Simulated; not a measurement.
# Sc2SiS: from a guess to a relaxed structure, part 2 of 2

The task: take a trial cell of Sc2SiS to zero force and stress.

DFT PBE, scalar-relativistic, plane waves, PAW.

## 4. Another rough relaxation

The end of the coarse run is made exact in the group found at a tolerance of 0.06 Å and reduced to its primitive cell.

Input file input.yaml:

```yaml
crystal:
  lattice:
    - [3.3962731167, 0.0, 0.0]
    - [0.0, 3.3962731167, 0.0]
    - [0.0, 0.0, 7.9891046482]
  atoms:
    - { symbol: Sc, position: [0.5, 0.5, 0.8052567131] }
    - { symbol: Sc, position: [0.5, 0.5, 0.1947432869] }
    - { symbol: Si, position: [0.0, 0.0, 0.5] }
    - { symbol: S, position: [0.5, 0.5, 0.5] }
basis:
  ecutwfc: 420
kpoints:
  mp_grid: { grid: [6, 6, 2] }
hamiltonian:
  xc: pbe
scf:
  occupations: { method: gaussian, width: 0.1 }
  lower_state_search: "off"
output:
  forces: true
  stress: true
  eigenvalues: true
relax:
  adjacent_minimum: "off"
  f_tol: 0.04
  max_steps: 70
  cell: { stress_tol: 0.4 }
```

Command:

```console
$ dft run input.yaml --threads 1 --pin off --max-ram 2560MiB --backend cpu --events-out ev --progress --plain --runs-dir out
```

Standard output, cut to the lines that bear on the results:

```text
[...]
relax step   4: F+E_penalty+E_count = -5808.90891773 eV  Δ(F+E_penalty+E_count) = +3.942e-5 eV  max|allowed force component| = 3.312e-2 eV/Å  Δτ_max = 0.0000 Å  P = +0.152 GPa  Ω = 91.684 Å³  stress off target by 1.69e-1 GPa  SCF on the basis re-selected at this cell (its energy is not [...]
SCF converged after 6 iterations
Free energy (F): -5808.908918 eV
[...]
E sigma→0 (E₀):  -5808.897812 eV
Entropy (-TS):   -0.022211 eV (-5.553 meV/atom)
Fermi energy:    8.440118 eV
[...]
--- Forces (eV/Å), atoms counted from 1 ---
  atom   1  Sc    -0.00000000     0.00000000     0.03311547
  atom   2  Sc     0.00000000     0.00000000    -0.03311547
  atom   3  Si    -0.00000000    -0.00000000     0.00000000
  atom   4  S      0.00000000     0.00000000     0.00000000
[...]
--- Stress (GPa, compression-positive) ---
[...]
        0.000000       0.000000       0.117399
  P = ⅓ Tr σ = 0.1517 GPa (1.517 kbar)
--- Band table (eV; the first three rows and the last of 20) ---
  k-point 0: bands = ["-41.7465", "-41.7268", "-20.5272", "-20.3384", "-20.2997", "-20.2997", "-20.2827", "-20.2827", "-8.1360", "1.4310", "3.1246", "3.1246", "3.4681", "5.2553", "6.4293", "7.9719", "8.5574", "8.8560", "10.2043", "10.2043"]
[...]
--- Relaxed structure (3 steps of the walk, 3 accepted, 1 SCFs on fresh bases) ---
  F+E_penalty+E_count = -5808.90891773 eV   max|allowed force component| = 3.312e-2 eV/Å   (the final SCF, on the basis selected at the relaxed cell)
  cell:  # Å, volume = 91.6841 Å³
    - [3.4104768283597298, 3.620334176636649e-35, 0.0]
    - [3.620334176636649e-35, 3.4104768283597298, 0.0]
    - [0.0, 0.0, 7.882499169493523]
  atoms:
    - { symbol: Sc, position: [0.5, 0.5, 0.8048323678416627] }
    - { symbol: Sc, position: [0.5, 0.5, 0.19516763215833727] }
    - { symbol: Si, position: [4.2918014686519996e-36, 8.306712519971613e-38, 0.5] }
    - { symbol: S, position: [0.5, 0.5, 0.5] }
```

It took 21 s on 1 thread of AMD EPYC (Zen 3), shared host; peak memory 0.4 GiB.

## 5. Spin check on a coarse mesh

Input file input.yaml:

```yaml
crystal:
  lattice:
    - [3.4104768284, 0.0, 0.0]
    - [0.0, 3.4104768284, 0.0]
    - [0.0, 0.0, 7.8824991695]
  atoms:
    - { symbol: Sc, position: [0.5, 0.5, 0.8048323678], spin: 1.0 }
    - { symbol: Sc, position: [0.5, 0.5, 0.1951676322], spin: 1.0 }
    - { symbol: Si, position: [0.0, 0.0, 0.5] }
    - { symbol: S, position: [0.5, 0.5, 0.5] }
basis:
  ecutwfc: 420
kpoints:
  mp_grid: { grid: [6, 6, 2] }
hamiltonian:
  xc: pbe
scf:
  occupations: { method: gaussian, width: 0.1 }
  lower_state_search: "off"
output:
  forces: true
  stress: true
  eigenvalues: true
  populations: true
magnetization:
  spin_polarized: true
```

Command:

```console
$ dft run input.yaml --threads 1 --pin off --max-ram 2560MiB --backend cpu --events-out ev --progress --plain --runs-dir out
```

Standard output, cut to the lines that bear on the results:

```text
[...]
SCF converged after 18 iterations
Magnetization: 1.3893 μB (16.6947 up, 15.3053 down)
Absolute magnetization: 1.4188 μB (∫|ρ↑−ρ↓|, with the PAW one-centre terms)
Spin contamination: 0.0175 ħ² per cell (⟨S²⟩ above its minimum at these occupations)
Per-site moments (μB) at R_I (Å): [(0.3203926232936838, 0.9911718654833404), (0.32039262329368384, 0.9911718654833401), (0.0017131397325521995, 0.9947731581320071), (0.012163738489277263, 0.9911718654833401)]
Free energy (F): -5808.955537 eV
[...]
E sigma→0 (E₀):  -5808.947892 eV
Entropy (-TS):   -0.015289 eV (-3.822 meV/atom)
Fermi energy:    8.403828 eV
[...]
--- Forces (eV/Å), atoms counted from 1 ---
  atom   1  Sc     0.00000000     0.00000000    -0.01779880
  atom   2  Sc     0.00000000     0.00000000     0.01779880
  atom   3  Si    -0.00000000     0.00000000     0.00000000
  atom   4  S     -0.00000000    -0.00000000     0.00000000
[...]
--- Stress (GPa, compression-positive) ---
        0.056845       0.000000       0.000000
        0.000000       0.056845       0.000000
        0.000000       0.000000       1.300894
  P = ⅓ Tr σ = 0.4715 GPa (4.715 kbar)
--- Band table (eV; the first three rows and the last of 40) ---
  k-point 0 ↑: bands = ["-41.8489", "-41.8293", "-20.6129", "-20.4248", "-20.4196", "-20.4196", "-20.4026", "-20.4026", "-8.1622", "1.3750", "3.0952", "3.0952", "3.4030", "5.1275", "6.2381", "7.6088", "8.1481", "8.7178", "10.1188", "10.1188", "10.1858"]
[...]
--- Löwdin populations: 4 sites ---
  site symbol       q [e]    m [muB]
     0     Sc     10.6674     0.6515
     1     Sc     10.6674     0.6515
     2     Si      4.2321     0.0035
     3      S      5.9852    -0.0055
  spilling = 0.013997 (of n_electrons = 32.000000)
```

Run time: 15 s. Hardware: 1 thread of AMD EPYC (Zen 3), shared host; peak memory 0.42 GiB.

By site:

```tsv
atom	moment in the atom's sphere (μB)	Löwdin electrons
Sc1	0.32	10.67
Sc2	0.32	10.67
Si3	0.00	4.23
S4	0.01	5.99
```

The Löwdin counts miss 0.45 of the 32 electrons, which the atomic orbitals do not span, so they are no charges.

The same cell is solved with trial moments on Sc. The largest site moment that stays is 0.32 μB and the cell's total 1.39 μB. The workflow keeps spin only above 0.25 μB on a site, so spin is kept from here on.

## 6. Final relaxation

The end of the coarse run is made exact in the group found at a tolerance of 0.06 Å and reduced to its primitive cell.

Input file input.yaml:

```yaml
crystal:
  lattice:
    - [3.4104768284, 0.0, 0.0]
    - [0.0, 3.4104768284, 0.0]
    - [0.0, 0.0, 7.8824991695]
  atoms:
    - { symbol: Sc, position: [0.5, 0.5, 0.8048323678], spin: 0.35 }
    - { symbol: Sc, position: [0.5, 0.5, 0.1951676322], spin: 0.35 }
    - { symbol: Si, position: [0.0, 0.0, 0.5] }
    - { symbol: S, position: [0.5, 0.5, 0.5] }
basis:
  ecutwfc: 420
kpoints:
  mp_grid: { grid: [14, 14, 6] }
hamiltonian:
  xc: pbe
scf:
  occupations: { method: gaussian, width: 0.1 }
output:
  forces: true
  stress: true
  eigenvalues: true
  populations: true
magnetization:
  spin_polarized: true
relax:
  adjacent_minimum: "off"
  f_tol: 0.01
  max_steps: 80
  cell: { stress_tol: 0.05 }
```

Command:

```console
$ dft run input.yaml --threads 1 --pin off --max-ram 2560MiB --backend cpu --events-out ev --progress --plain --runs-dir out
```

Standard output:

```text
Warning: RAYON_NUM_THREADS=1 ignored (pool sized by the plan → 1); use --threads N
[... 10 set-up lines as earlier in the session ...]
Crystal: 4 atoms, lattice volume = 91.684 Å³
Basis set: ecut = 420 eV, 1807 PW (Γ), exchange–correlation on 48×48×108 points (8 copies of the dense FFT grid, shifted against one another)
Bands: 21, of which v1, the nominal top of the filled ones, is band 16 counted from 1 (15 counted from 0)
[... 2 set-up lines as earlier in the session ...]
Magnetic group: BNS 123.339 (UNI 999), of the structure as read, at distance tolerance 4.5e-5 Å
k-points: 144 of 1176
[... 7 set-up lines as earlier in the session ...]
Initial density: superposition of atomic densities (chi_scale 0.1, normalization cell, long waves kept (reshape's long-wave potential 0.54 eV rms))
Starting moments: Σ|m| = 0.7 μB on 2 of 4 sites
[... 2 set-up lines as earlier in the session ...]
SCF iter   1: F=—  HF=-5811.099437 eV  |F-HF|=—  |Δ(HF+E_count)|=         —  Δρ=3.80e-2 (↑3.36e-2 ↓3.80e-2)  dr2=3.51e1  dr2_m=1.97e-2  M=0.383 μB ∫|m|=0.448 μB  β_m=0.30  ethr=3.10e-3  ⟨swp⟩=4.9  Hψ=25868  notcnv=0
Mixer restart at iter 1: flushing history
preconditioner: auto → Kerker (q_TF=auto, 2.289 Å⁻¹)  [metal: Δε(μ)=0.002 eV  Ē_g=5.434 eV  σ=0.100 eV  W_gap=0.01  n_scr=16 (ndim 8)  ℏωp=15.5 eV  f_vac=0.000  D(μ)=3.66/eV (n_scr^D=30)]
spin=Collinear: Kerker preconditioning applied to the charge; magnetization (m = ρ↑ − ρ↓) channel mixes plain (no charge-response kernel on spin).
SCF iter   2: F=—  HF=-5810.599121 eV  |F-HF|=—  |Δ(HF+E_count)|=   5.00e-1  Δρ=2.22e-2 (↑2.07e-2 ↓2.22e-2)  dr2=1.67e1  dr2_m=1.12e-2  M=0.427 μB ∫|m|=0.492 μB  β_m=0.53  ethr=3.10e-3  ⟨swp⟩=2.9  Hψ=12132  notcnv=0  defer=67
SCF iter   3: F=—  HF=-5808.971812 eV  |F-HF|=—  |Δ(HF+E_count)|=    1.63e0  Δρ=5.84e-3 (↑5.84e-3 ↓5.69e-3)  dr2=8.81e-1  dr2_m=1.41e-3  M=0.594 μB ∫|m|=0.606 μB  β_m=0.61  ethr=3.10e-3  ⟨swp⟩=3.2  Hψ=13028  notcnv=0  defer=55
SCF iter   4: F=—  HF=-5808.881553 eV  |F-HF|=—  |Δ(HF+E_count)|=   9.03e-2  Δρ=3.39e-3 (↑2.78e-3 ↓3.39e-3)  dr2=5.32e-2  dr2_m=2.10e-3  M=0.720 μB ∫|m|=0.728 μB  β_m=0.80  ethr=2.75e-3  ⟨swp⟩=2.3  Hψ=9663  notcnv=0  defer=11
SCF iter   5: F=—  HF=-5808.890575 eV  |F-HF|=—  |Δ(HF+E_count)|=         —  Δρ=3.77e-3 (↑3.77e-3 ↓2.45e-3)  dr2=7.45e-3  dr2_m=7.54e-3  M=1.056 μB ∫|m|=1.063 μB  β_m=0.80  ethr=1.66e-4  ⟨swp⟩=2.1  Hψ=8965  notcnv=0  defer=11
Mixer restart at iter 5: flushing history
SCF iter   6: F=—  HF=-5808.899310 eV  |F-HF|=—  |Δ(HF+E_count)|=   8.73e-3  Δρ=2.10e-3 (↑2.10e-3 ↓1.90e-3)  dr2=1.23e-3  dr2_m=3.18e-3  M=1.192 μB ∫|m|=1.202 μB  β_m=0.90  ethr=2.33e-5  ⟨swp⟩=2.7  Hψ=11534  notcnv=0  defer=11
SCF iter   7: F=—  HF=-5808.905619 eV  |F-HF|=—  |Δ(HF+E_count)|=   6.31e-3  Δρ=8.69e-4 (↑8.69e-4 ↓4.58e-4)  dr2=4.64e-4  dr2_m=3.16e-4  M=1.362 μB ∫|m|=1.378 μB  β_m=0.93  ethr=3.83e-6  ⟨swp⟩=2.5  Hψ=11310  notcnv=0  defer=12
SCF iter   8: F=—  HF=-5808.906450 eV  |F-HF|=—  |Δ(HF+E_count)|=   8.31e-4  Δρ=1.78e-4 (↑1.78e-4 ↓1.30e-4)  dr2=1.63e-4  dr2_m=1.18e-5  M=1.420 μB ∫|m|=1.441 μB  β_m=0.96  ethr=1.45e-6  ⟨swp⟩=2.5  Hψ=11209  notcnv=0  defer=14
SCF iter   9: F=—  HF=-5808.906444 eV  |F-HF|=—  |Δ(HF+E_count)|=   5.24e-6  Δρ=1.45e-4 (↑1.45e-4 ↓1.09e-4)  dr2=7.33e-6  dr2_m=1.30e-5  M=1.414 μB ∫|m|=1.436 μB  β_m=0.93  ethr=5.10e-7  ⟨swp⟩=2.1  Hψ=7813  notcnv=0  defer=13
SCF iter  10: F=—  HF=-5808.906476 eV  |F-HF|=—  |Δ(HF+E_count)|=   3.21e-5  Δρ=5.15e-5 (↑5.15e-5 ↓3.63e-5)  dr2=1.12e-6  dr2_m=1.55e-6  M=1.420 μB ∫|m|=1.443 μB  β_m=0.96  ethr=2.29e-8  ⟨swp⟩=2.5  Hψ=10610  notcnv=0  defer=13
SCF iter  11: F=—  HF=-5808.906477 eV  |F-HF|=—  |Δ(HF+E_count)|=   9.54e-7  Δρ=6.56e-6 (↑6.56e-6 ↓6.12e-6)  dr2=1.16e-7  dr2_m=1.51e-8  M=1.423 μB ∫|m|=1.445 μB  β_m=0.98  ethr=3.50e-9  ⟨swp⟩=2.6  Hψ=11762  notcnv=0  defer=14
SCF iter  12: F=—  HF=-5808.906477 eV  |F-HF|=—  |Δ(HF+E_count)|=   1.27e-8  Δρ=4.86e-6 (↑4.86e-6 ↓3.13e-6)  dr2=1.43e-8  dr2_m=1.25e-8  M=1.422 μB ∫|m|=1.445 μB  β_m=0.99  ethr=3.62e-10  ⟨swp⟩=2.0  Hψ=10050  notcnv=0  defer=14
SCF iter  13: F=—  HF=-5808.906477 eV  |F-HF|=—  |Δ(HF+E_count)|=   1.71e-8  Δρ=5.39e-7 (↑5.39e-7 ↓4.02e-7)  dr2=6.97e-10  dr2_m=7.28e-11  M=1.423 μB ∫|m|=1.445 μB  β_m=1.00  ethr=4.48e-11  ⟨swp⟩=2.1  Hψ=9859  notcnv=0  defer=14
iter 14 did not close the SCF: its close was put off until two iterations running show no level that it waits for move by more than its bar (scf_convergence_deferred on its scf_iter line)
SCF iter  14: F=-5808.906477 eV  HF=-5808.906477 eV  |F-HF|=2.18e-11  |Δ(HF+E_count)|=  5.67e-10  Δρ=1.39e-7 (↑1.08e-7 ↓1.39e-7)  dr2=2.67e-11  dr2_m=7.16e-12  M=1.423 μB ∫|m|=1.445 μB  β_m=1.00  ethr=2.18e-12  ⟨swp⟩=3.0  Hψ=23087  notcnv=0
iter 15 did not close the SCF: its close was put off until two iterations running show no level that it waits for move by more than its bar (scf_convergence_deferred on its scf_iter line)
SCF iter  15: F=-5808.906477 eV  HF=-5808.906477 eV  |F-HF|=6.37e-12  |Δ(HF+E_count)|=  5.18e-11  Δρ=4.96e-8 (↑3.16e-8 ↓4.96e-8)  dr2=1.54e-12  dr2_m=1.20e-12  M=1.423 μB ∫|m|=1.445 μB  β_m=1.00  ethr=1.00e-12  ⟨swp⟩=1.0  Hψ=14173  notcnv=0
SCF iter  16: F=-5808.906477 eV  HF=-5808.906477 eV  |F-HF|=2.73e-12  |Δ(HF+E_count)|=  1.00e-11  Δρ=1.92e-8 (↑1.92e-8 ↓1.69e-8)  dr2=2.87e-13  dr2_m=2.08e-13  M=1.423 μB ∫|m|=1.445 μB  ethr=1.00e-12  ⟨swp⟩=1.0  Hψ=13255  notcnv=0
the search or the solves at the SCF's close seem to have found levels that the self-consistency loop had missed (the run counts 12). By its estimate they hold under 1e-12 electrons; where the run keeps them, the occupations were computed again with them
SCF 1 converged in 16 iterations: F = -5808.906477 eV  dr2 = 2.87e-13
relax step   1: F+E_penalty+E_count = -5808.90647738 eV  Δ(F+E_penalty+E_count) = +0.000e0 eV  max|allowed force component| = 7.681e-2 eV/Å  Δτ_max = 0.0000 Å  P = +0.553 GPa  Ω = 91.684 Å³  (16 SCF iters, dr2 threshold 1.00e-7 eV, accepted)
[... 22 lines left out ...]
relax step   2: F+E_penalty+E_count = -5808.90409977 eV  Δ(F+E_penalty+E_count) = +2.378e-3 eV  max|allowed force component| = 1.380e-1 eV/Å  Δτ_max = 0.0384 Å  P = +0.021 GPa  Ω = 93.571 Å³  energy of the carried Pulay correction = -2.408e-4 eV  (10 SCF iters, dr2 threshold 4.00e-7 eV, rejected (line search))
[... 22 lines left out ...]
relax step   3: F+E_penalty+E_count = -5808.90982529 eV  Δ(F+E_penalty+E_count) = -3.348e-3 eV  max|allowed force component| = 5.096e-3 eV/Å  Δτ_max = 0.0142 Å  P = +0.060 GPa  Ω = 93.032 Å³  energy of the carried Pulay correction = -1.725e-4 eV  (13 SCF iters, accepted)
[... 15 lines left out ...]
relax step   4: F+E_penalty+E_count = -5808.90984992 eV  Δ(F+E_penalty+E_count) = -2.463e-5 eV  max|allowed force component| = 2.050e-2 eV/Å  Δτ_max = 0.0003 Å  P = +0.063 GPa  Ω = 93.093 Å³  energy of the carried Pulay correction = -1.802e-4 eV  (9 SCF iters, dr2 threshold 4.05e-8 eV, accepted)
[... 14 lines left out ...]
relax step   5: F+E_penalty+E_count = -5808.90991270 eV  Δ(F+E_penalty+E_count) = -6.279e-5 eV  max|allowed force component| = 1.578e-3 eV/Å  Δτ_max = 0.0009 Å  P = +0.007 GPa  Ω = 93.154 Å³  energy of the carried Pulay correction = -1.881e-4 eV  (8 SCF iters, dr2 threshold 9.45e-8 eV, accepted)
[... 12 lines left out ...]
relax step   6: F+E_penalty+E_count = -5808.91010691 eV  Δ(F+E_penalty+E_count) = -1.942e-4 eV  max|allowed force component| = 1.559e-3 eV/Å  Δτ_max = 0.0000 Å  P = +0.008 GPa  Ω = 93.154 Å³  stress off target by 9.59e-3 GPa  SCF on the basis re-selected at this cell (its energy is not comparable with the rows above)  (7 SCF iters)
basis re-selected at this cell: Δ(F+E_penalty+E_count) = -1.942e-4 eV, ΔP = +0.001 GPa vs the last step (what re-selecting the basis moved, of the pressure what is left beyond the Pulay correction that the steps carried, after the strain that the cell walked since its last selection, with what the two solves' SCF thresholds leave and, on support functions, any second-order correction that the steps lacked; it is no measure of the basis error at this ecutwfc). This SCF's stress stands 9.59e-3 GPa from its target on what of the cell is left free (relax.cell.stress_tol is 5.00e-2 GPa) and its largest allowed force component is 1.56e-3 eV/Å (relax.f_tol is 1.00e-2 eV/Å): within both
an SCF from antiferromagnetic starting moments (-0.40, 0.40, 0.00, 0.00 Bohr magnetons, atom by atom) was not made, so that it is not known whether that order lies lower: the deck asks for what bars it, or types moments that do (magnetization.spin_polarized, in the input reference, names some of the keys), or the run goes by scf.lower_state_search: light, the default, which as a rule tries one only behind a close that has lost an order of both signs, or on which an open d or half-filled 4f shell of a PAW file has lost a moment that was set nearer to Hund's than to what is left; or, under a Hubbard U, one that names an f shell that the input leaves bare beside given moments, or a larger moment for a shell of low spin that is given one. standard, with a start from the atoms, tries one behind each close (in a relaxation, ahead of its steps or at their end). To set out from that order, type those moments (crystal.atoms[].spin; where shells were raised to Hund's moment, beside crystal.symmetry.detect: false) under scf.lower_state_search: light. The bands of the close that named these starting moments, or of the one ahead of a search that led to it (under cold or Methfessel-Paxton smearing those of the Gaussian ahead of it) read a cost of +9.22 meV for the turn to them, carried on from a small turn (+9.22 by the pairs of d shells alone)
SCF converged after 7 iterations
Magnetization: 1.4396 μB (16.7198 up, 15.2802 down)
Absolute magnetization: 1.4623 μB (∫|ρ↑−ρ↓|, with the PAW one-centre terms)
Spin contamination: 0.0159 ħ² per cell (⟨S²⟩ above its minimum at these occupations)
Per-site moments (μB) at R_I (Å): [(0.32631607275886093, 0.9900158238652701), (0.32631607275886076, 0.9900158238652701), (0.014204399741712314, 1.0005856450468207), (0.008781526245859119, 0.9900158238652701)]
Free energy (F): -5808.910107 eV
Harris-Foulkes:  -5808.910107 eV  (|F-HF|=5.46e-12)
Internal energy: -5808.891553 eV  (E = F + TS)
E sigma→0 (E₀):  -5808.900830 eV
Entropy (-TS):   -0.018553 eV (-4.638 meV/atom)
Fermi energy:    8.213480 eV
--- Per-component energies (eV) ---
  E_band       = -367.983118
  E_kinetic    = 670.260735
  E_local      = -2124.513943  (includes V_loc(G=0)·N_el)
  E_nonlocal   = 222.417150
  E_hartree    = 748.398503
  E_xc         = -361.160948
  E_vxc        = -392.757891  (∫ρ·V_xc dr)
  E_paw        = -3024.137032  (= ΣΔE_a)
  E_vpaw       = -240.186177  (= ΣTr[D̂ρ^β])
  E_aug_tail   = 0.000027  (compensation charges beyond the density's cutoff)
  E_ewald      = -1940.156045
  E_smearing   = -0.018553  (= −TS)
  E_closure    = -0.000000  (closes the sum)
  Σ components = -5808.910107   (vs F -5808.910107, Δ=0.00e0)
--- Forces (eV/Å), atoms counted from 1 ---
  atom   1  Sc    -0.00000000     0.00000000     0.00155900
  atom   2  Sc     0.00000000     0.00000000    -0.00155900
  atom   3  Si    -0.00000000     0.00000000     0.00000000
  atom   4  S     -0.00000000    -0.00000000    -0.00000000
  max |Σ_I F_I| component: 2.17e-19 eV/Å
--- Stress (GPa, compression-positive) ---
        0.007253      -0.000000       0.000000
       -0.000000       0.007253      -0.000000
        0.000000      -0.000000       0.009590
  P = ⅓ Tr σ = 0.0080 GPa (0.080 kbar)
--- Band table (eV; the first three rows and the last of 288) ---
  k-point 0 ↑: bands = ["-42.0834", "-42.0665", "-20.8327", "-20.6636", "-20.6596", "-20.6596", "-20.6447", "-20.6447", "-8.1551", "1.3070", "3.0337", "3.0337", "3.2115", "4.9403", "6.0494", "7.4441", "7.9553", "8.5068", "9.8711", "9.8711", "9.9672"]
  k-point 1 ↑: bands = ["-42.0834", "-42.0665", "-20.8294", "-20.6671", "-20.6595", "-20.6595", "-20.6447", "-20.6447", "-8.1530", "1.2621", "3.0347", "3.0347", "3.2354", "5.0039", "6.1223", "7.4726", "7.9133", "8.3573", "9.6012", "9.6012", "10.2828"]
  k-point 2 ↑: bands = ["-42.0833", "-42.0666", "-20.8223", "-20.6745", "-20.6594", "-20.6594", "-20.6449", "-20.6449", "-8.1490", "1.1781", "3.0368", "3.0368", "3.2801", "5.0840", "6.4473", "7.5537", "7.8058", "7.8358", "9.3928", "9.3928", "10.4550"]
  k-point 143 ↓: bands = ["-41.7113", "-41.6948", "-20.5388", "-20.4007", "-20.3545", "-20.3545", "-20.3368", "-20.3368", "-6.0720", "0.0340", "0.0340", "1.2859", "3.3158", "6.5389", "7.8573", "7.8573", "8.5863", "9.9843", "9.9843", "10.1690", "10.2716"]
--- Relaxed structure (5 steps of the walk, 4 accepted, 1 SCFs on fresh bases) ---
  F+E_penalty+E_count = -5808.91010691 eV   max|allowed force component| = 1.559e-3 eV/Å   (the final SCF, on the basis selected at the relaxed cell)
  cell:  # Å, volume = 93.1543 Å³
    - [3.430404338281323, 0.0, 0.0]
    - [0.0, 3.430404338281323, 0.0]
    - [0.0, 0.0, 7.9161224607934795]
  atoms:
    - { symbol: Sc, position: [0.49999999999999994, 0.49999999999999994, 0.8031835817058511] }
    - { symbol: Sc, position: [0.49999999999999994, 0.49999999999999994, 0.19681641829414884] }
    - { symbol: Si, position: [3.0158761039055105e-36, -2.136963639338762e-37, 0.5] }
    - { symbol: S, position: [0.49999999999999994, 0.49999999999999994, 0.5] }
--- Löwdin populations: 4 sites ---
  site symbol       q [e]    m [muB]
     0     Sc     10.6542     0.6689
     1     Sc     10.6542     0.6689
     2     Si      4.2508     0.0242
     3      S      6.0020    -0.0108
  spilling = 0.013713 (of n_electrons = 32.000000)
```

Wall time 9.3 min (1 thread of AMD EPYC (Zen 3), shared host); peak memory 0.73 GiB.

Relaxation path:

| step | energy from step 1 (eV/cell) | largest force component (eV/Å) | pressure (GPa) | volume (Å³) |
| --- | --- | --- | --- | --- |
| 1 | 0.0000 | 0.0768 | 0.55 | 91.68 |
| 2 | 0.0024 | 0.1380 | 0.02 | 93.57 |
| 3 | -0.0033 | 0.0051 | 0.06 | 93.03 |
| 4 | -0.0034 | 0.0205 | 0.06 | 93.09 |
| 5 | -0.0034 | 0.0016 | 0.01 | 93.15 |
| 6 | -0.0036 | 0.0016 | 0.01 | 93.15 |

Step 1 is the start. Step 6 repeats the geometry before it on a plane-wave basis chosen anew for that cell, so its energy need not be comparable with the rows above. Step 2 was tried and not accepted.

|  | before | after | change |
| --- | --- | --- | --- |
| a (Å) | 3.410 | 3.430 | +0.6 % |
| b (Å) | 3.410 | 3.430 | +0.6 % |
| c (Å) | 7.882 | 7.916 | +0.4 % |
| volume (Å³/atom) | 22.92 | 23.29 | +1.6 % |
| shortest distance (Å) | 2.403 | 2.400 | -0.1 % |
| space group (0.01 Å) | P4/mmm | P4/mmm | same |

Forces and stress were held to the start's 16 operations: a distortion of lower symmetry was not tested.

Site by site:

```tsv
atom	moment in the atom's sphere (μB)	Löwdin electrons
Sc1	0.33	10.65
Sc2	0.33	10.65
Si3	0.01	4.25
S4	0.01	6.00
```

The Löwdin counts miss 0.44 of the 32 electrons, which the atomic orbitals do not span, so they are no charges.

## 7. Summary of results

The summary covers parts 1 to 2. Changes of volume or cell count from the first structure of part 1.

| quantity | value |
| --- | --- |
| symmetry at the end (tolerance 0.05 Å) | space group P4/mmm (No. 123) |
| conventional cell | a = 3.430 Å, b = 3.430 Å, c = 7.916 Å, α = 90.00°, β = 90.00°, γ = 90.00° |
| volume | 23.29 Å³/atom |
| energy over the elements | +0.15 eV/atom |
| gap on the mesh | none (metal) |
| total moment | 1.44 μB/cell |

What this shows: The space group P4/mmm (No. 123) is kept, and the volume per atom grows by 5.1 % from the first guess. The formation energy is positive, so the separate elements lie lower. No finished test with a distortion of lower symmetry is shown, so the end may be a saddle point. Other magnetic orders were not searched.
